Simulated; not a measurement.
**Hydrogen-ended nanocrystal of SiC, Si13C13H30**

What do confinement and hydrogen ends do to bonds and gap? Levels: PBEsol, HSE06 and PBE0.

Method: density functional theory, PAW datasets, plane waves.

## Step 1: Starting point

56 atoms (13 Si, 13 C, 30 H); a = 18.800 Å, b = 18.800 Å, c = 18.800 Å, α = 90.00°, β = 90.00°, γ = 90.00°. All atoms were shaken off their sites by about 0.02 Å along each axis.

Plan of the steps: (2) PBEsol relaxation at the Γ point alone, on 1 × data-centre GPU with 2 threads; (3) HSE06 single point at the Γ point alone, on 1 × data-centre GPU with 2 threads; (4) PBE0 single point at the Γ point alone, on 1 × data-centre GPU with 2 threads.

## Step 2: PBEsol relaxation in the fixed cell

in.yaml reads:

```yaml
crystal:
  lattice:
    - [18.800000, 0.000000, 0.000000]
    - [0.000000, 18.800000, 0.000000]
    - [0.000000, 0.000000, 18.800000]
  atoms:
    - { symbol: Si, position: [0.471230, 0.471621, 0.471336] }
    - { symbol: Si, position: [0.473398, 0.470660, 0.700739] }
    - { symbol: Si, position: [0.472049, 0.701973, 0.470421] }
    - { symbol: Si, position: [0.701227, 0.470399, 0.472460] }
    - { symbol: Si, position: [0.356972, 0.588685, 0.472342] }
    - { symbol: Si, position: [0.586049, 0.356128, 0.470763] }
    - { symbol: Si, position: [0.585309, 0.586336, 0.471013] }
    - { symbol: Si, position: [0.355100, 0.469711, 0.587686] }
    - { symbol: Si, position: [0.586341, 0.470987, 0.355572] }
    - { symbol: Si, position: [0.586850, 0.470901, 0.584571] }
    - { symbol: Si, position: [0.470179, 0.354454, 0.586003] }
    - { symbol: Si, position: [0.472076, 0.586258, 0.353623] }
    - { symbol: Si, position: [0.470896, 0.586290, 0.586041] }
    - { symbol: C, position: [0.298029, 0.527757, 0.531430] }
    - { symbol: C, position: [0.529281, 0.298639, 0.528328] }
    - { symbol: C, position: [0.529301, 0.529084, 0.295705] }
    - { symbol: C, position: [0.529871, 0.529597, 0.527499] }
    - { symbol: C, position: [0.413237, 0.413156, 0.528465] }
    - { symbol: C, position: [0.412141, 0.644355, 0.530501] }
    - { symbol: C, position: [0.643348, 0.411725, 0.530292] }
    - { symbol: C, position: [0.412589, 0.527256, 0.414096] }
    - { symbol: C, position: [0.412623, 0.530197, 0.643332] }
    - { symbol: C, position: [0.644487, 0.528293, 0.412602] }
    - { symbol: C, position: [0.528309, 0.412272, 0.412015] }
    - { symbol: C, position: [0.529555, 0.412932, 0.643457] }
    - { symbol: C, position: [0.528501, 0.646117, 0.413866] }
    - { symbol: H, position: [0.516267, 0.518247, 0.748752] }
    - { symbol: H, position: [0.424309, 0.424284, 0.748910] }
    - { symbol: H, position: [0.517983, 0.747329, 0.516339] }
    - { symbol: H, position: [0.427347, 0.749143, 0.425833] }
    - { symbol: H, position: [0.746937, 0.516493, 0.514748] }
    - { symbol: H, position: [0.747236, 0.427023, 0.424518] }
    - { symbol: H, position: [0.262745, 0.495901, 0.493822] }
    - { symbol: H, position: [0.260917, 0.565381, 0.563655] }
    - { symbol: H, position: [0.494835, 0.260945, 0.494610] }
    - { symbol: H, position: [0.566206, 0.261643, 0.563430] }
    - { symbol: H, position: [0.493458, 0.494682, 0.260656] }
    - { symbol: H, position: [0.564264, 0.565224, 0.261623] }
    - { symbol: H, position: [0.308507, 0.633885, 0.425357] }
    - { symbol: H, position: [0.632619, 0.310982, 0.424821] }
    - { symbol: H, position: [0.633688, 0.633033, 0.516514] }
    - { symbol: H, position: [0.377299, 0.377936, 0.493730] }
    - { symbol: H, position: [0.379692, 0.680372, 0.563321] }
    - { symbol: H, position: [0.679536, 0.379652, 0.564152] }
    - { symbol: H, position: [0.310248, 0.424939, 0.632252] }
    - { symbol: H, position: [0.633332, 0.423618, 0.310280] }
    - { symbol: H, position: [0.632712, 0.517039, 0.631171] }
    - { symbol: H, position: [0.377738, 0.493248, 0.378928] }
    - { symbol: H, position: [0.378252, 0.566044, 0.677910] }
    - { symbol: H, position: [0.678731, 0.564961, 0.376267] }
    - { symbol: H, position: [0.425438, 0.308162, 0.632354] }
    - { symbol: H, position: [0.425047, 0.633599, 0.310251] }
    - { symbol: H, position: [0.517768, 0.632482, 0.631617] }
    - { symbol: H, position: [0.495851, 0.379372, 0.379585] }
    - { symbol: H, position: [0.566946, 0.376783, 0.681157] }
    - { symbol: H, position: [0.565106, 0.678123, 0.378406] }
kpoints:
  mp_grid: { grid: [1, 1, 1] }
hamiltonian:
  xc: pbesol
scf:
  occupations: { method: fermi_dirac, width: 0.01 }
relax:
  f_tol: 0.03
  max_steps: 80
  escape_saddle: false
  adjacent_minimum: "off"
output:
  forces: true
  eigenvalues: true
  populations: true
```

Output:

```text
Pseudopotentials: kind: paw
Functional definition: PBEsol
  exchange = pbesol_x
  correlation = pbesol_c
Crystal: 56 atoms, lattice volume = 6644.672 Å³
Basis set: ecut = 420 eV, 130003 PW (Γ), exchange–correlation on 256×256×256 points (8 copies of the dense FFT grid, shifted against one another)
Bands: 123, of which v1, the nominal top of the filled ones, is band 67 counted from 1 (66 counted from 0)
Symmetry: 1 space group operations
Space group: P1 (ITA 1), of the structure as read, at distance tolerance 1.9e-4 Å
k-points: 1
Non-local potential: Si, projectors of the file, l = 0: 2, l = 1: 2, l = 2: 2
Non-local potential: C, projectors of the file, l = 0: 2, l = 1: 2, l = 2: 1
Non-local potential: H, projectors of the file, l = 0: 2, l = 1: 1
PAW form: soft (Blöchl's): semilocal exchange-correlation on the pseudo side does not see the compensation charge
PAW frozen core: Si, regenerated for the run's functional, and the local potential with it (the file was generated under x = pbe(κ = 0.804, μ = 0.2195149727645171), c = pbe(β = 0.06672455060314922))
PAW frozen core: C, regenerated for the run's functional, and the local potential with it (the file was generated under x = pbe(κ = 0.804, μ = 0.2195149727645171), c = pbe(β = 0.06672455060314922))
PAW one-centre angular grid: Si, 110 points (default); XC on 64 Gauss nodes
PAW one-centre angular grid: C, 110 points (default); XC on 64 Gauss nodes
PAW one-centre angular grid: H, 110 points (default); XC on 64 Gauss nodes
Initial density: superposition of atomic densities (neutral atoms: chi_scale 0, normalization atom), corrected by the library's trained network
Initial wavefunctions: pseudopotential atomic-orbital guess
Functional: x = pbesol(κ = 0.804, μ = 0.12345679012345678), c = pbesol(β = 0.046)
SCF iter   1: F=—  HF=-11760.921045 eV  |F-HF|=—  |Δ(HF+E_count)|=         —  Δρ=1.89e-3  dr2=3.02e-1  ethr=1.77e-3  ⟨swp⟩=9.0  Hψ=782  notcnv=0  defer=24
preconditioner: auto → Resta (q_TF=auto, 1.423 Å⁻¹)  ε∞=1.2  [insulator: Δε(μ)=4.439 eV  Ē_g=10.948 eV  σ=0.010 eV  W_gap=1.00  n_scr=340 (ndim 8)  ℏωp=5.3 eV  f_vac=0.861  D(μ)=0.00/eV (n_scr^D=0)  ε∞_Penn≈1.2  vacuum switching on, ρ_ref=8.7e-3 e/Å³]
SCF iter   2: F=—  HF=-11760.905414 eV  |F-HF|=—  |Δ(HF+E_count)|=   1.56e-2  Δρ=7.68e-4  dr2=5.01e-2  ethr=2.25e-4  ⟨swp⟩=3.0  Hψ=217  notcnv=0  defer=52
SCF iter   3: F=—  HF=-11760.907409 eV  |F-HF|=—  |Δ(HF+E_count)|=   1.99e-3  Δρ=3.08e-4  dr2=8.44e-3  ethr=3.74e-5  ⟨swp⟩=3.0  Hψ=140  notcnv=0  defer=52
SCF iter   4: F=—  HF=-11760.910881 eV  |F-HF|=—  |Δ(HF+E_count)|=   3.47e-3  Δρ=1.44e-4  dr2=1.69e-3  ethr=6.30e-6  ⟨swp⟩=3.0  Hψ=158  notcnv=0  defer=52
SCF iter   5: F=—  HF=-11760.911946 eV  |F-HF|=—  |Δ(HF+E_count)|=   1.06e-3  Δρ=3.34e-5  dr2=8.36e-5  ethr=1.26e-6  ⟨swp⟩=3.0  Hψ=124  notcnv=0  defer=52
SCF iter   6: F=—  HF=-11760.912133 eV  |F-HF|=—  |Δ(HF+E_count)|=   1.87e-4  Δρ=1.10e-5  dr2=1.04e-5  ethr=1.68e-8  ⟨swp⟩=34.0  Hψ=1372  notcnv=0
SCF iter   7: F=-11760.912144 eV  HF=-11760.912143 eV  |F-HF|=6.13e-7  |Δ(HF+E_count)|=   1.04e-5  Δρ=2.67e-6  dr2=3.65e-7  ethr=7.79e-9  ⟨swp⟩=15.0  Hψ=828  notcnv=0
SCF 1 converged in 7 iterations: F = -11760.912144 eV  dr2 = 3.65e-7
relax step   1: F+E_penalty+E_count = -11760.91214357 eV  Δ(F+E_penalty+E_count) = +0.000e0 eV  max|allowed force component| = 1.989e0 eV/Å  Δτ_max = 0.0000 Å  (7 SCF iters, dr2 threshold 2.25e-5 eV, accepted)
Initial density: handed on by an earlier stage of this run
Initial wavefunctions: those handed on with the density
iter 1 solved again at ethr=5.62e-4 eV; its pass at ethr=3.10e-3 eV (dr2=7.53e-1 eV) is discarded
SCF iter   1: F=—  HF=-11762.064257 eV  |F-HF|=—  |Δ(HF+E_count)|=         —  Δρ=3.44e-3  dr2=7.92e-1  ethr=5.62e-4  ⟨swp⟩=1.0  Hψ=438  notcnv=0  defer=52
preconditioner: auto → Resta (q_TF=auto, 1.423 Å⁻¹)  ε∞=1.2  [insulator: Δε(μ)=4.699 eV  Ē_g=11.076 eV  σ=0.010 eV  W_gap=1.00  n_scr=340 (ndim 8)  ℏωp=5.3 eV  f_vac=0.872  D(μ)=0.00/eV (n_scr^D=0)  ε∞_Penn≈1.2  vacuum switching on, ρ_ref=8.9e-3 e/Å³]
SCF iter   2: F=—  HF=-11761.863469 eV  |F-HF|=—  |Δ(HF+E_count)|=   2.01e-1  Δρ=1.47e-3  dr2=1.32e-1  ethr=5.62e-4  ⟨swp⟩=3.0  Hψ=142  notcnv=0  defer=52
SCF iter   3: F=—  HF=-11761.842650 eV  |F-HF|=—  |Δ(HF+E_count)|=   2.08e-2  Δρ=6.82e-4  dr2=2.69e-2  ethr=9.84e-5  ⟨swp⟩=3.0  Hψ=143  notcnv=0  defer=52
SCF iter   4: F=—  HF=-11761.838676 eV  |F-HF|=—  |Δ(HF+E_count)|=   3.97e-3  Δρ=2.74e-4  dr2=2.73e-3  ethr=2.01e-5  ⟨swp⟩=3.0  Hψ=191  notcnv=0  defer=52
SCF iter   5: F=—  HF=-11761.838730 eV  |F-HF|=—  |Δ(HF+E_count)|=   5.35e-5  Δρ=7.01e-5  dr2=2.02e-4  ethr=2.04e-6  ⟨swp⟩=2.0  Hψ=129  notcnv=0  defer=52
SCF iter   6: F=-11761.838763 eV  HF=-11761.838774 eV  |F-HF|=1.03e-5  |Δ(HF+E_count)|=   4.39e-5  Δρ=1.96e-5  dr2=2.85e-5  ethr=7.46e-8  ⟨swp⟩=24.0  Hψ=1287  notcnv=0
SCF 2 converged in 6 iterations: F = -11761.838763 eV  dr2 = 2.85e-5
relax step   2: F+E_penalty+E_count = -11761.83876336 eV  Δ(F+E_penalty+E_count) = -9.266e-1 eV  max|allowed force component| = 8.066e-1 eV/Å  Δτ_max = 0.1188 Å  (6 SCF iters, dr2 threshold 1.00e-4 eV, accepted)
SCF iter   1: F=—  HF=-11762.052939 eV  |F-HF|=—  |Δ(HF+E_count)|=         —  Δρ=1.64e-3  dr2=1.61e-1  ethr=1.24e-3  ⟨swp⟩=3.0  Hψ=224  notcnv=0  defer=52
preconditioner: auto → Resta (q_TF=auto, 1.423 Å⁻¹)  ε∞=1.2  [insulator: Δε(μ)=4.708 eV  Ē_g=11.054 eV  σ=0.010 eV  W_gap=1.00  n_scr=340 (ndim 8)  ℏωp=5.3 eV  f_vac=0.872  D(μ)=0.00/eV (n_scr^D=0)  ε∞_Penn≈1.2  vacuum switching on, ρ_ref=8.9e-3 e/Å³]
SCF iter   2: F=—  HF=-11762.011871 eV  |F-HF|=—  |Δ(HF+E_count)|=   4.11e-2  Δρ=6.72e-4  dr2=2.79e-2  ethr=1.20e-4  ⟨swp⟩=4.0  Hψ=258  notcnv=0  defer=52
SCF iter   3: F=—  HF=-11762.006514 eV  |F-HF|=—  |Δ(HF+E_count)|=   5.36e-3  Δρ=3.36e-4  dr2=6.07e-3  ethr=2.08e-5  ⟨swp⟩=3.0  Hψ=140  notcnv=0  defer=52
SCF iter   4: F=—  HF=-11762.005735 eV  |F-HF|=—  |Δ(HF+E_count)|=   7.79e-4  Δρ=1.04e-4  dr2=4.71e-4  ethr=4.53e-6  ⟨swp⟩=3.0  Hψ=184  notcnv=0  defer=52
SCF iter   5: F=-11762.005738 eV  HF=-11762.005743 eV  |F-HF|=5.43e-6  |Δ(HF+E_count)|=   8.65e-6  Δρ=2.67e-5  dr2=3.85e-5  ethr=3.03e-8  ⟨swp⟩=22.0  Hψ=1102  notcnv=0
SCF 3 converged in 5 iterations: F = -11762.005738 eV  dr2 = 3.85e-5
relax step   3: F+E_penalty+E_count = -11762.00573784 eV  Δ(F+E_penalty+E_count) = -1.670e-1 eV  max|allowed force component| = 8.541e-2 eV/Å  Δτ_max = 0.0498 Å  (5 SCF iters, dr2 threshold 4.07e-5 eV, accepted)
SCF iter   1: F=—  HF=-11762.011292 eV  |F-HF|=—  |Δ(HF+E_count)|=         —  Δρ=4.36e-4  dr2=7.91e-3  ethr=1.30e-4  ⟨swp⟩=3.0  Hψ=225  notcnv=0  defer=52
preconditioner: auto → Resta (q_TF=auto, 1.423 Å⁻¹)  ε∞=1.2  [insulator: Δε(μ)=4.703 eV  Ē_g=11.056 eV  σ=0.010 eV  W_gap=1.00  n_scr=340 (ndim 8)  ℏωp=5.3 eV  f_vac=0.872  D(μ)=0.00/eV (n_scr^D=0)  ε∞_Penn≈1.2  vacuum switching on, ρ_ref=8.9e-3 e/Å³]
SCF iter   2: F=—  HF=-11762.009403 eV  |F-HF|=—  |Δ(HF+E_count)|=   1.89e-3  Δρ=1.91e-4  dr2=1.18e-3  ethr=5.90e-6  ⟨swp⟩=2.0  Hψ=188  notcnv=0  defer=52
SCF iter   3: F=—  HF=-11762.009095 eV  |F-HF|=—  |Δ(HF+E_count)|=   3.08e-4  Δρ=5.85e-5  dr2=2.73e-4  ethr=8.82e-7  ⟨swp⟩=2.0  Hψ=136  notcnv=0  defer=52
SCF iter   4: F=—  HF=-11762.008890 eV  |F-HF|=—  |Δ(HF+E_count)|=   2.05e-4  Δρ=1.65e-5  dr2=1.34e-5  ethr=2.04e-7  ⟨swp⟩=2.0  Hψ=137  notcnv=0  defer=52
SCF iter   5: F=—  HF=-11762.008539 eV  |F-HF|=—  |Δ(HF+E_count)|=   3.51e-4  Δρ=4.48e-6  dr2=1.78e-6  ethr=1.00e-8  ⟨swp⟩=2.0  Hψ=120  notcnv=0  defer=52
SCF iter   6: F=—  HF=-11762.008539 eV  |F-HF|=—  |Δ(HF+E_count)|=   2.90e-7  Δρ=1.35e-6  dr2=1.72e-7  ethr=1.33e-9  ⟨swp⟩=2.0  Hψ=132  notcnv=0  defer=52
SCF iter   7: F=-11762.008540 eV  HF=-11762.008540 eV  |F-HF|=2.11e-9  |Δ(HF+E_count)|=   5.31e-8  Δρ=4.83e-7  dr2=1.74e-8  ethr=7.46e-11  ⟨swp⟩=19.0  Hψ=866  notcnv=0
SCF 4 converged in 7 iterations: F = -11762.008540 eV  dr2 = 1.74e-8
relax step   4: F+E_penalty+E_count = -11762.00853951 eV  Δ(F+E_penalty+E_count) = -2.802e-3 eV  max|allowed force component| = 1.051e-2 eV/Å  Δτ_max = 0.0205 Å  (7 SCF iters, accepted)
SCF converged after 7 iterations
Free energy (F): -11762.008540 eV
Harris-Foulkes:  -11762.008540 eV  (|F-HF|=2.11e-9)
Internal energy: -11762.008540 eV  (E = F + TS)
E sigma→0 (E₀):  -11762.008540 eV
Fermi energy:    -3.147464 eV
--- Per-component energies (eV) ---
  E_band       = -1339.080950
  E_kinetic    = 2138.177977
  E_local      = -35241.082577  (includes V_loc(G=0)·N_el)
  E_nonlocal   = 730.564748
  E_hartree    = 16455.749337
  E_xc         = -1605.222467
  E_vxc        = -1735.988889  (∫ρ·V_xc dr)
  E_paw        = -7743.567598  (= ΣΔE_a)
  E_vpaw       = -142.207640  (= ΣTr[D̂ρ^β])
  E_aug_tail   = -0.037484  (compensation charges beyond the density's cutoff)
  E_ewald      = 13502.724930
  E_core_change = 0.684595  (= ΣΔE_core)
  E_smearing   = -0.000000  (= −TS)
  E_closure    = -0.000000  (closes the sum)
  Σ components = -11762.008540   (vs F -11762.008540, Δ=0.00e0)
--- Forces (eV/Å), atoms counted from 1 ---
  atom   1  Si     0.00122717     0.00138555     0.00067092
  atom   2  Si     0.00005220     0.00117707    -0.00690574
  atom   3  Si    -0.00013287    -0.00511819     0.00022002
  atom   4  Si    -0.00803426     0.00025752     0.00113015
  atom   5  Si    -0.00687532     0.00973935    -0.00047698
  atom   6  Si     0.00929700    -0.00702909     0.00117246
  atom   7  Si     0.00182842     0.00220946    -0.00661179
  atom   8  Si    -0.00404456     0.00157724     0.01050975
  atom   9  Si     0.00897271     0.00183477    -0.00636916
  atom  10  Si     0.00265666    -0.00422731    -0.00042789
  atom  11  Si    -0.00013314    -0.00503044     0.00962642
  atom  12  Si     0.00048854     0.00810948    -0.00586869
  atom  13  Si    -0.00320433    -0.00083088     0.00055337
  atom  14  C      0.00652590    -0.00478789    -0.00707875
  atom  15  C     -0.00583338     0.00311081    -0.00541207
  atom  16  C     -0.00644480    -0.00714317     0.00359026
  atom  17  C     -0.00170748    -0.00245533    -0.00134844
  atom  18  C      0.00437300     0.00503920     0.00154774
  atom  19  C     -0.00002722    -0.00086682    -0.00127083
  atom  20  C      0.00018873    -0.00006301    -0.00355887
  atom  21  C      0.00427253     0.00247316     0.00350792
  atom  22  C     -0.00105572    -0.00330393    -0.00104993
  atom  23  C     -0.00037131    -0.00200389    -0.00013348
  atom  24  C     -0.00004660     0.00418425     0.00491716
  atom  25  C     -0.00245664    -0.00132742    -0.00204361
  atom  26  C     -0.00447143    -0.00255956     0.00017035
  atom  27  H      0.00108076     0.00182914     0.00094338
  atom  28  H      0.00046285     0.00088228     0.00114291
  atom  29  H      0.00042418     0.00262742     0.00150328
  atom  30  H     -0.00037822     0.00012021     0.00072697
  atom  31  H      0.00294567     0.00132443     0.00160751
  atom  32  H      0.00102932     0.00000306    -0.00014726
  atom  33  H     -0.00018148    -0.00634859    -0.00560883
  atom  34  H      0.00700215     0.00347850     0.00356599
  atom  35  H     -0.00570637     0.00054037    -0.00522036
  atom  36  H      0.00359933     0.00495509     0.00371570
  atom  37  H     -0.00567420    -0.00562914     0.00051558
  atom  38  H      0.00462902     0.00384040     0.00570629
  atom  39  H      0.00070461    -0.00245267     0.00039134
  atom  40  H     -0.00342651    -0.00075499     0.00035905
  atom  41  H      0.00096498     0.00106174     0.00478145
  atom  42  H      0.00259149     0.00244912    -0.00019697
  atom  43  H     -0.00179097    -0.00523504     0.00209332
  atom  44  H     -0.00421981    -0.00214328     0.00221170
  atom  45  H     -0.00140959     0.00081586    -0.00329300
  atom  46  H     -0.00331822     0.00045659     0.00024671
  atom  47  H      0.00148450     0.00426122     0.00124157
  atom  48  H      0.00328090     0.00092933     0.00329928
  atom  49  H     -0.00138370     0.00058918    -0.00437306
  atom  50  H     -0.00478632     0.00175934    -0.00028872
  atom  51  H     -0.00017797    -0.00012254    -0.00272052
  atom  52  H      0.00085994    -0.00324309     0.00035856
  atom  53  H      0.00416659     0.00135057     0.00182004
  atom  54  H      0.00184458     0.00267247     0.00235816
  atom  55  H      0.00066054     0.00021967    -0.00545367
  atom  56  H     -0.00028893    -0.00457057    -0.00032869
  max |Σ_I F_I| component: 3.30e-5 eV/Å
--- Band table (eV) ---
  k-point 0: bands = ["-18.4469", "-17.5251", "-17.5250", "-16.8970", "-16.5731", "-16.5731", "-16.3408", "-16.1523", "-16.1521", "-15.7025", "-15.6004", "-15.6002", "-15.5520", "-11.9195", "-11.7601", "-11.7595", "-11.6710", "-11.6700", "-11.6667", "-11.4914", "-11.4139", "-11.4042", "-11.4037", "-10.9249", "-10.9241", "-10.0572", "-9.7553", "-9.7551", "-9.5348", "-9.5345", "-9.3648", "-8.9662", "-8.8915", "-8.8914", "-8.6187", "-8.4166", "-8.4160", "-8.4042", "-8.3318", "-8.3316", "-8.0419", "-7.9876", "-7.9872", "-7.5994", "-7.5415", "-7.5409", "-7.3242", "-7.3195", "-7.3186", "-7.0813", "-6.9497", "-6.9491", "-6.9331", "-6.6657", "-6.6652", "-6.4075", "-6.3913", "-6.3165", "-6.3154", "-5.9400", "-5.9397", "-5.9122", "-5.9117", "-5.8739", "-5.7112", "-5.4989", "-5.4982", "-0.7966", "-0.7960", "-0.7476", "-0.1455", "0.1963", "0.1964", "0.2076", "0.3001", "0.3004", "0.3997", "0.4000", "0.5313", "0.5802", "0.6476", "0.6765", "0.6768", "0.7330", "0.7503", "0.7509", "0.8134", "0.9089", "0.9094", "0.9895", "1.0077", "1.0081", "1.1363", "1.1902", "1.2216", "1.2218", "1.2593", "1.2595", "1.3063", "1.3272", "1.3276", "1.3710", "1.4813", "1.4816", "1.5099", "1.5883", "1.5886", "1.6053", "1.6552", "1.6553", "1.7230", "1.7500", "1.7855", "1.8104", "1.8106", "1.9192", "1.9195", "1.9470", "1.9512", "1.9953", "1.9959", "2.0263", "2.0270"]
--- Relaxed structure (4 steps of the walk, 4 accepted, 0 SCFs on fresh bases) ---
  F+E_penalty+E_count = -11762.00853951 eV   max|allowed force component| = 1.051e-2 eV/Å
  atoms:
    - { symbol: Si, position: [0.470589378735685, 0.47063107775801555, 0.47034300887530195] }
    - { symbol: Si, position: [0.4712024671139111, 0.4708494485685763, 0.7028333741846551] }
[... 54 atoms left out; the next input holds them all, rounded ...]
--- Löwdin populations: 56 sites ---
  site symbol       q [e]
     0     Si      2.9416
     1     Si      3.2238
     2     Si      3.2238
     3     Si      3.2238
     4     Si      3.0575
     5     Si      3.0574
     6     Si      3.0871
     7     Si      3.0575
     8     Si      3.0574
     9     Si      3.0871
    10     Si      3.0574
    11     Si      3.0575
    12     Si      3.0871
    13      C      4.8641
    14      C      4.8641
    15      C      4.8641
    16      C      4.9829
    17      C      4.9339
    18      C      4.9290
    19      C      4.9290
    20      C      4.9339
    21      C      4.9289
    22      C      4.9290
    23      C      4.9340
    24      C      4.9290
    25      C      4.9290
    26      H      1.0814
    27      H      1.0815
    28      H      1.0815
    29      H      1.0814
    30      H      1.0815
    31      H      1.0815
    32      H      0.7811
    33      H      0.7802
    34      H      0.7811
    35      H      0.7802
    36      H      0.7811
    37      H      0.7802
    38      H      1.0929
    39      H      1.0929
    40      H      1.0888
    41      H      0.7857
    42      H      0.7766
    43      H      0.7766
    44      H      1.0929
    45      H      1.0929
    46      H      1.0888
    47      H      0.7857
    48      H      0.7766
    49      H      0.7766
    50      H      1.0929
    51      H      1.0929
    52      H      1.0888
    53      H      0.7857
    54      H      0.7766
    55      H      0.7766
  spilling = 0.013559 (of n_electrons = 134.000000)
```

Run time: 16 s. Hardware: 1 × data-centre GPU with 2 threads, shared host; peak host memory 2 GiB.

Step by step:

```
accepted step  energy change (eV)  largest force component (eV/Å)  SCF cycles
            1               0.000                           1.989           7
            2              -0.927                           0.807           6
            3              -1.094                           0.085           5
            4              -1.096                           0.011           7
```

Largest shifts, less the median shift:

```
atom  shift (Å)      dx      dy      dz
 H55      0.122  -0.084   0.059  -0.065
 H49      0.088   0.046  -0.075   0.001
 H50      0.080  -0.004  -0.059   0.054
 C20      0.077   0.023   0.032  -0.066
 H32      0.075   0.067  -0.035  -0.001
 H36      0.074  -0.065   0.015  -0.032
 C19      0.072   0.035   0.000  -0.063
 H48      0.070   0.034   0.062   0.002
```

Bonds in the relaxed cell, counted within a distance cut:

```
pair  count  mean (Å)  spread (Å)  least   most
 C–H     15     1.106       0.002  1.104  1.108
C–Si     37     1.881       0.004  1.875  1.894
H–Si     15     1.505       0.001  1.503  1.506
```

Spacing of the frontier levels at the Γ point alone: 4.70 eV (-5.498 to -0.797 eV).

(Part 1 of 3 ends here.)
